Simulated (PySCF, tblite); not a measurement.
**C5H13GeN: geometry, infrared bands and NMR shifts**

What infrared bands and NMR shifts should C5H13GeN (`C=C[CH2][GeH2][CH2]NC`) show?

Programs: tblite 0.8.0 and PySCF 2.14.0, with density-fitted response routines of our own. Each step states its level of theory. These are calculated values for one molecule in the gas phase, unless marked as measured. Atoms are numbered from 0 throughout.

**1. The starting structure**

20 atoms, charge 0, multiplicity 1; geometry from: force field or distance geometry start.

Bonds of the start (Å): C0–C1 1.33, C1–C2 1.49, C2–Ge3 1.94, Ge3–C4 1.91, C4–N5 1.41, N5–C6 1.45, C0–H7 1.10, C0–H8 1.08, C1–H9 1.09, C2–H10 1.10, C2–H11 1.11, Ge3–H12 1.56, Ge3–H13 1.55, C4–H14 1.13, C4–H15 1.12, N5–H16 1.04, C6–H17 1.11, C6–H18 1.10, C6–H19 1.13.

**2. Geometry optimisation with GFN2-xTB**

The job: settings as JSON, then the geometry in Å.

```
{"job": {"kind": "relax", "xc": "GFN2-xTB", "basis": "xTB"}, "charge": 0, "multiplicity": 1}
C     -2.881000     1.458700    -0.504400
C     -2.421600     0.543800     0.340900
C     -1.892100    -0.751700    -0.164600
Ge    -0.028400    -1.055700     0.271000
C      1.095000    -0.178500    -1.003400
N      2.080000     0.694900    -0.489100
C      3.007700    -0.003100     0.382100
H     -2.886000     1.260500    -1.585100
H     -3.255400     2.390900    -0.096600
H     -2.436300     0.778500     1.405600
H     -2.531300    -1.568000     0.193000
H     -1.999100    -0.742700    -1.273300
H      0.203900    -2.587100     0.110700
H      0.281000    -0.707000     1.745400
H      0.482000     0.398200    -1.755100
H      1.639400    -0.951000    -1.607400
H      1.720000     1.574500    -0.055000
H      2.591000    -1.005900     0.634100
H      3.280800     0.590200     1.268000
H      3.945400    -0.128600    -0.229600
```

The run is started by

```console
> OMP_NUM_THREADS=1 python probes_run.py task.json out
```

This one command runs all jobs of the session in turn.

The log of the run:

```text
step      E/eV     max force
  0    -601.26195    2.225
  1    -601.45918    0.893
  2    -601.52177    0.505
  3    -601.55498    0.476
  4    -601.58416    0.571
  5    -601.61008    0.407
  6    -601.62619    0.300
  7    -601.63512    0.290
  8    -601.64578    0.265
  9    -601.65670    0.301
 10    -601.66718    0.225
 11    -601.67518    0.233
 12    -601.68224    0.229
 13    -601.68917    0.205
 14    -601.69546    0.196
 15    -601.70107    0.217
 16    -601.70642    0.214
 17    -601.71154    0.172
 18    -601.71608    0.167
 19    -601.71968    0.162
 20    -601.72291    0.167
 21    -601.72672    0.162
 22    -601.73112    0.184
 23    -601.73549    0.185
 24    -601.73945    0.145
 25    -601.74294    0.141
 26    -601.74643    0.149
 27    -601.75062    0.165
 28    -601.75543    0.187
 29    -601.76022    0.169
 30    -601.76440    0.139
 31    -601.76764    0.126
 32    -601.77010    0.148
 33    -601.77250    0.151
 34    -601.77502    0.133
 35    -601.77728    0.115
 36    -601.77880    0.115
 37    -601.78011    0.099
 38    -601.78110    0.081
 39    -601.78248    0.077
 40    -601.78336    0.096
 41    -601.78472    0.121
 42    -601.78580    0.106
 43    -601.78691    0.091
 44    -601.78791    0.078
 45    -601.78906    0.085
 46    -601.79054    0.125
 47    -601.79238    0.130
 48    -601.79426    0.090
 49    -601.79586    0.074
 50    -601.79707    0.073
 51    -601.79803    0.075
 52    -601.79866    0.097
 53    -601.79944    0.065
 54    -601.79995    0.043
 55    -601.80040    0.053
 56    -601.80095    0.069
 57    -601.80179    0.079
 58    -601.80260    0.069
 59    -601.80321    0.049
 60    -601.80362    0.052
 61    -601.80401    0.043
 62    -601.80445    0.052
 63    -601.80490    0.052
 64    -601.80535    0.052
 65    -601.80584    0.064
 66    -601.80643    0.078
 67    -601.80707    0.063
 68    -601.80758    0.052
 69    -601.80791    0.039
 70    -601.80816    0.044
 71    -601.80843    0.050
 72    -601.80870    0.036
 73    -601.80896    0.038
 74    -601.80919    0.031
 75    -601.80942    0.041
 76    -601.80971    0.037
 77    -601.81003    0.036
 78    -601.81032    0.046
 79    -601.81056    0.041
 80    -601.81077    0.031
 81    -601.81097    0.028
 82    -601.81123    0.036
 83    -601.81162    0.047
 84    -601.81215    0.060
 85    -601.81280    0.053
 86    -601.81351    0.050
 87    -601.81422    0.054
 88    -601.81496    0.062
 89    -601.81583    0.070
 90    -601.81681    0.068
 91    -601.81776    0.054
 92    -601.81848    0.059
 93    -601.81901    0.060
 94    -601.81956    0.048
 95    -601.82028    0.038
 96    -601.82064    0.034
 97    -601.82104    0.038
 98    -601.82136    0.033
 99    -601.82172    0.036
100    -601.82192    0.028
101    -601.82202    0.024
102    -601.82212    0.023
103    -601.82224    0.028
104    -601.82239    0.036
105    -601.82255    0.029
106    -601.82268    0.029
107    -601.82282    0.028
108    -601.82301    0.049
109    -601.82331    0.063
110    -601.82365    0.061
111    -601.82394    0.050
112    -601.82417    0.033
113    -601.82438    0.031
114    -601.82469    0.040
115    -601.82508    0.043
116    -601.82552    0.045
117    -601.82593    0.049
118    -601.82632    0.046
119    -601.82670    0.043
120    -601.82710    0.044
121    -601.82738    0.047
122    -601.82759    0.043
123    -601.82781    0.036
124    -601.82814    0.038
125    -601.82849    0.043
126    -601.82875    0.028
127    -601.82889    0.023
128    -601.82898    0.020
129    -601.82907    0.024
130    -601.82918    0.025
131    -601.82926    0.027
132    -601.82934    0.021
133    -601.82942    0.018
134    -601.82951    0.025
135    -601.82960    0.028
136    -601.82976    0.025
137    -601.82994    0.027
138    -601.83012    0.030
139    -601.83026    0.030
140    -601.83040    0.028
141    -601.83056    0.036
142    -601.83077    0.043
143    -601.83101    0.039
144    -601.83127    0.040
145    -601.83141    0.022
146    -601.83154    0.027
147    -601.83167    0.027
148    -601.83184    0.042
149    -601.83204    0.045
150    -601.83229    0.036
151    -601.83253    0.038
152    -601.83272    0.045
153    -601.83291    0.037
154    -601.83308    0.022
155    -601.83329    0.022
156    -601.83341    0.034
157    -601.83355    0.029
158    -601.83362    0.019
159    -601.83368    0.016
160    -601.83375    0.023
161    -601.83384    0.027
162    -601.83393    0.020
163    -601.83400    0.019
164    -601.83407    0.017
165    -601.83413    0.026
166    -601.83420    0.026
167    -601.83426    0.017
168    -601.83429    0.011
169    -601.83431    0.009
```

Step by step: (not every step is listed)

| step | energy from step 0 (eV) | largest force (eV/Å) |
| --- | --- | --- |
| 0 | 0.0000 | 2.2250 |
| 1 | -0.1972 | 0.8926 |
| 2 | -0.2598 | 0.5052 |
| 3 | -0.2930 | 0.4758 |
| 4 | -0.3222 | 0.5712 |
| 5 | -0.3481 | 0.4066 |
| 6 | -0.3642 | 0.3001 |
| 7 | -0.3732 | 0.2897 |
| 8 | -0.3838 | 0.2647 |
| 23 | -0.4735 | 0.1848 |
| 38 | -0.5192 | 0.0807 |
| 53 | -0.5375 | 0.0655 |
| 68 | -0.5456 | 0.0519 |
| 83 | -0.5497 | 0.0470 |
| 98 | -0.5594 | 0.0327 |
| 113 | -0.5624 | 0.0308 |
| 128 | -0.5670 | 0.0199 |
| 143 | -0.5691 | 0.0388 |
| 158 | -0.5717 | 0.0194 |
| 164 | -0.5721 | 0.0173 |
| 165 | -0.5722 | 0.0263 |
| 166 | -0.5723 | 0.0257 |
| 167 | -0.5723 | 0.0170 |
| 168 | -0.5723 | 0.0110 |
| 169 | -0.5724 | 0.0095 |

Distances of close pairs at the start and the end, largest changes first:

| bond | before (Å) | after (Å) | change (Å) |
| --- | --- | --- | --- |
| Ge3–C4 | 1.912 | 2.022 | +0.111 |
| C2–Ge3 | 1.938 | 1.996 | +0.058 |
| Ge3–H12 | 1.557 | 1.518 | -0.040 |
| C6–H19 | 1.127 | 1.090 | -0.036 |
| C4–H14 | 1.128 | 1.093 | -0.035 |
| Ge3–H13 | 1.546 | 1.518 | -0.029 |
| N5–H16 | 1.045 | 1.017 | -0.028 |
| C4–H15 | 1.122 | 1.094 | -0.028 |

The next job starts from the end point, and lists it.

**3. Vibrational analysis with GFN2-xTB**

The job: settings as JSON, then the geometry in Å.

```
{"job": {"kind": "ir", "xc": "GFN2-xTB", "basis": "xTB"}, "charge": 0, "multiplicity": 1}
C     -2.801704     1.316826    -0.852888
C     -2.554816     0.427191     0.092867
C     -2.000562    -0.928730    -0.146710
Ge    -0.084926    -0.999295     0.410643
C      0.976823     0.330644    -0.682217
N      2.200147     0.851254    -0.131792
C      3.185163    -0.173112     0.123118
H     -2.642265     1.091674    -1.895446
H     -3.183173     2.298823    -0.629740
H     -2.725881     0.680443     1.132256
H     -2.554168    -1.673938     0.425294
H     -2.067903    -1.190177    -1.203040
H      0.384887    -2.439469     0.318558
H      0.006485    -0.658247     1.886723
H      0.306988     1.172799    -0.875873
H      1.206968    -0.126643    -1.648641
H      1.998317     1.350345     0.730658
H      2.818209    -0.959708     0.805623
H      4.075116     0.283074     0.551879
H      3.451146    -0.643075    -0.824004
```

The log of the run:

```text
mode    cm-1     km/mol
  1      32.6      0.09
  2      48.5      0.09
  3      59.5      0.07
  4     107.2      0.59
  5     127.3      1.94
  6     190.1      2.48
  7     204.1      1.38
  8     273.6      9.77
  9     370.5     24.36
 10     403.8      8.81
 11     411.0      5.68
 12     515.4     12.82
 13     535.3     20.88
 14     594.6     48.98
 15     631.3    282.85
 16     700.5     43.01
 17     766.0    206.22
 18     792.3     49.21
 19     836.1    210.59
 20     859.9     85.67
 21     881.6     10.21
 22     950.8      7.88
 23     977.4      4.56
 24    1013.8      8.94
 25    1042.6     27.45
 26    1068.9     16.27
 27    1117.4     23.60
 28    1157.2     43.49
 29    1175.8     11.87
 30    1188.6      2.29
 31    1247.1     19.24
 32    1258.4      6.26
 33    1292.6      3.64
 34    1398.5     13.45
 35    1411.2      7.43
 36    1415.7      7.02
 37    1446.0      0.38
 38    1449.6      1.20
 39    1478.8      3.78
 40    1489.4      7.41
 41    1706.2     22.40
 42    1843.0    350.31
 43    1923.1    602.55
 44    2810.9     93.04
 45    2928.3     39.20
 46    2939.3     28.67
 47    2961.8     37.98
 48    2972.6     30.76
 49    3001.4     31.95
 50    3026.2     36.49
 51    3038.2     47.08
 52    3091.8     27.04
 53    3120.6     55.86
 54    3337.9     12.15
```

Hardware: 1 thread of Arm Neoverse V1, shared host.

Which atoms move in the most intense modes:

| cm⁻¹ | km/mol | atoms |
| --- | --- | --- |
| 631 | 282.9 | H13 55 %, H12 15 % |
| 766 | 206.2 | H16 15 %, H14 14 %, C4 14 %, H15 13 % |
| 836 | 210.6 | H13 50 %, H12 44 % |
| 860 | 85.7 | H16 43 %, N5 13 %, C4 11 % |
| 1843 | 350.3 | H12 56 %, H13 43 % |
| 1923 | 602.5 | H13 56 %, H12 43 % |
| 2811 | 93.0 | H17 93 % |
| 3121 | 55.9 | H8 70 %, H7 19 % |

**4. Nuclear shieldings: PBE0/pcSseg-1**

Same as in step 3 but for these lines:

```diff
@@ -1,2 +1,2 @@
-{"job": {"kind": "ir", "xc": "GFN2-xTB", "basis": "xTB"}, "charge": 0, "multiplicity": 1}
+{"job": {"kind": "nmr", "xc": "PBE0", "basis": "pcSseg-1"}, "charge": 0, "multiplicity": 1}
 C     -2.801704     1.316826    -0.852888
```

Method: GIAO PBE0/pcSseg-1 NMR shielding, non-relativistic, gas phase.

The log of the run:

```text
coarse grid: 70576 points
cycle   1  E = -2329.1547090278  dE = -1.454e-01  |g| = 9.333e-01  |ddm| = 3.905e+00
cycle   2  E = -2329.1160162539  dE =  3.869e-02  |g| = 9.849e-01  |ddm| = 1.153e+00
cycle   3  E = -2329.2407583726  dE = -1.247e-01  |g| = 1.099e-01  |ddm| = 7.677e-01
cycle   4  E = -2329.2428190313  dE = -2.061e-03  |g| = 4.385e-02  |ddm| = 1.323e-01
cycle   5  E = -2329.2432300665  dE = -4.110e-04  |g| = 8.368e-03  |ddm| = 4.190e-02
cycle   6  E = -2329.2432448580  dE = -1.479e-05  |g| = 3.192e-03  |ddm| = 9.621e-03
cycle   7  E = -2329.2432472169  dE = -2.359e-06  |g| = 8.438e-04  |ddm| = 2.934e-03
final grid: 149912 points
cycle   8  E = -2329.2432952125  dE =  2.433e-07  |g| = 1.392e-03  |ddm| = 2.668e-03
cycle   9  E = -2329.2432942551  dE =  9.574e-07  |g| = 2.396e-03  |ddm| = 3.109e-03
cycle  10  E = -2329.2432957135  dE = -1.458e-06  |g| = 1.266e-04  |ddm| = 1.886e-03
cycle  11  E = -2329.2432957172  dE = -3.768e-09  |g| = 2.500e-05  |ddm| = 1.319e-04
cycle  12  E = -2329.2432957173  dE = -1.119e-10  |g| = 2.769e-06  |ddm| = 2.311e-05
converged SCF energy = -2329.2432957173

GIAO shielding tensors (ppm)
atom      isotropic    diamagn.    paramagn.     s11        s22        s33       span
  0 C       67.831     254.167    -186.335    -43.866     90.569    156.790    200.656
  1 C       41.805     257.449    -215.644    -80.438     45.030    160.823    241.261
  2 C      164.532     252.108     -87.576    147.017    158.915    187.664     40.647
  3 Ge    1497.585    2758.831   -1261.246   1411.992   1500.499   1580.264    168.272
  4 C      146.699     250.527    -103.828    107.644    139.606    192.845     85.201
  5 N      224.839     321.095     -96.256    189.915    210.434    274.166     84.251
  6 C      144.761     246.514    -101.753    120.239    132.081    181.962     61.723
  7 H       26.497      31.865      -5.368     22.494     25.942     31.054      8.560
  8 H       26.513      29.288      -2.775     23.164     25.664     30.712      7.547
  9 H       25.530      31.914      -6.384     22.801     24.910     28.880      6.079
 10 H       29.662      30.584      -0.922     24.612     27.624     36.751     12.138
 11 H       30.037      32.740      -2.703     26.176     28.168     35.767      9.591
 12 H       27.094      31.352      -4.258     20.203     22.954     38.125     17.922
 13 H       28.018      32.107      -4.089     21.557     23.968     38.527     16.970
 14 H       28.187      33.866      -5.679     21.124     29.561     33.876     12.751
 15 H       29.181      33.059      -3.878     23.433     29.675     34.434     11.001
 16 H       32.013      35.092      -3.079     23.063     32.477     40.499     17.436
 17 H       29.254      30.427      -1.173     24.420     29.672     33.671      9.250
 18 H       28.927      27.472       1.455     24.446     26.328     36.005     11.559
 19 H       29.454      29.046       0.408     26.042     26.777     35.544      9.502
```

It took 46 s on 1 thread of Arm Neoverse V1, shared host; peak memory 1 GiB.

Shifts follow as δ = σ(reference) − σ, with reference shieldings (ppm) from runs at the same level and on the same kind of geometry: ¹H TMS 31.72, ¹³C TMS 186.9, ¹⁵N NH3 267.7, ⁷³Ge GeMe4 1331. The references are single molecules in the gas phase, so shifts against H2O, NH3, PH3, H3PO4 or CFCl3 are not on the usual liquid scales and can be off by tens of ppm. Atoms listed in one row are averaged.

| atoms | environment | σ (ppm) | δ (ppm) |
| --- | --- | --- | --- |
| C1 | alkene CH | 41.8 | 145.1 |
| C0 | terminal =CH2 carbon | 67.8 | 119.1 |
| C6 | methyl carbon bonded to N | 144.8 | 42.2 |
| C4 | sp3 CH2 bonded to Ge and N | 146.7 | 40.2 |
| C2 | allylic sp3 CH2 bonded to Ge | 164.5 | 22.4 |
| H9 | hydrogen on an alkene CH | 25.53 | 6.19 |
| H7 | hydrogen on a terminal =CH2 carbon | 26.50 | 5.22 |
| H8 | hydrogen on a terminal =CH2 carbon | 26.51 | 5.20 |
| H12, H13 | hydrogen on a germanium bonded to 2 C | 27.56 | 4.16 |
| H14, H15 | hydrogen on an sp3 CH2 bonded to Ge and N | 28.68 | 3.03 |
| H17, H18, H19 | hydrogen on a methyl carbon bonded to N | 29.21 | 2.51 |
| H10, H11 | hydrogen on an allylic sp3 CH2 bonded to Ge | 29.85 | 1.87 |
| H16 | hydrogen on an amine nitrogen | 32.01 | -0.30 |
| Ge3 | germanium bonded to 2 C, 2 H | 1498 | -167 |
| N5 | amine nitrogen | 224.8 | 42.9 |

The run also stored atomic charges by several schemes (e):

| atoms | Mulliken | IAO | Hirshfeld | ESP fit |
| --- | --- | --- | --- | --- |
| C0 | -0.16 | -0.34 | -0.11 | -0.54 |
| C1 | -0.23 | -0.12 | -0.04 | 0.07 |
| C2 | -0.42 | -0.49 | -0.15 | -0.57 |
| Ge3 | 0.31 | 0.55 | 0.32 | 0.42 |
| C4 | -0.27 | -0.37 | -0.10 | -0.15 |
| N5 | -0.47 | -0.39 | -0.17 | -0.66 |
| C6 | -0.13 | -0.30 | -0.07 | -0.08 |

Mayer bond orders: C0–C1 1.96, C1–C2 1.03, C2–Ge3 0.92, Ge3–C4 0.93, C4–N5 0.99, N5–C6 1.00.

**5. Outcome**

| quantity | value |
| --- | --- |
| strongest single infrared mode (GFN2-xTB) | 1923 cm⁻¹, 603 km/mol |
| zero-point energy (GFN2-xTB) | 102.4 kcal/mol |
| ¹³C shifts against TMS (PBE0/pcSseg-1) | 145.1, 119.1, 42.2, 40.2, 22.4 ppm |
| ¹H shifts against TMS (PBE0/pcSseg-1, means over atoms taken as alike) | 6.19, 5.22, 5.20, 4.16, 3.03, 2.51, 1.87, -0.30 ppm |
| ⁷³Ge shifts against GeMe4 (PBE0/pcSseg-1) | -167 ppm |
| ¹⁵N shifts against NH3 (PBE0/pcSseg-1) | 42.9 ppm |

**Reading.** The optimisation took 169 steps and gained 0.572 eV; among the close pairs (by a distance rule), Ge3–C4 changed most, from 1.912 to 2.022 Å. No mode is imaginary among the 54: a minimum at this level. The strongest single mode, at 1923 cm⁻¹, moves mainly H13 and H12. GFN2-xTB is a fitted tight-binding method: band positions and strengths are rough. Its intensities can rank the bands wrongly. C1 (alkene CH) lies farthest downfield among carbon, at 145.1 ppm; as expected for a trigonal carbon in a double bond. The most deshielded hydrogen is H9 (hydrogen on an alkene CH), at 6.19 ppm: attached to an sp2 carbon and in the plane of the double bond. At PBE0/pcSseg-1: Shielding is most anisotropic at C1 (span 241 ppm, paramagnetic term -216 ppm). Spin-orbit coupling is left out, which matters for shieldings and couplings at and beside the heavy atoms.
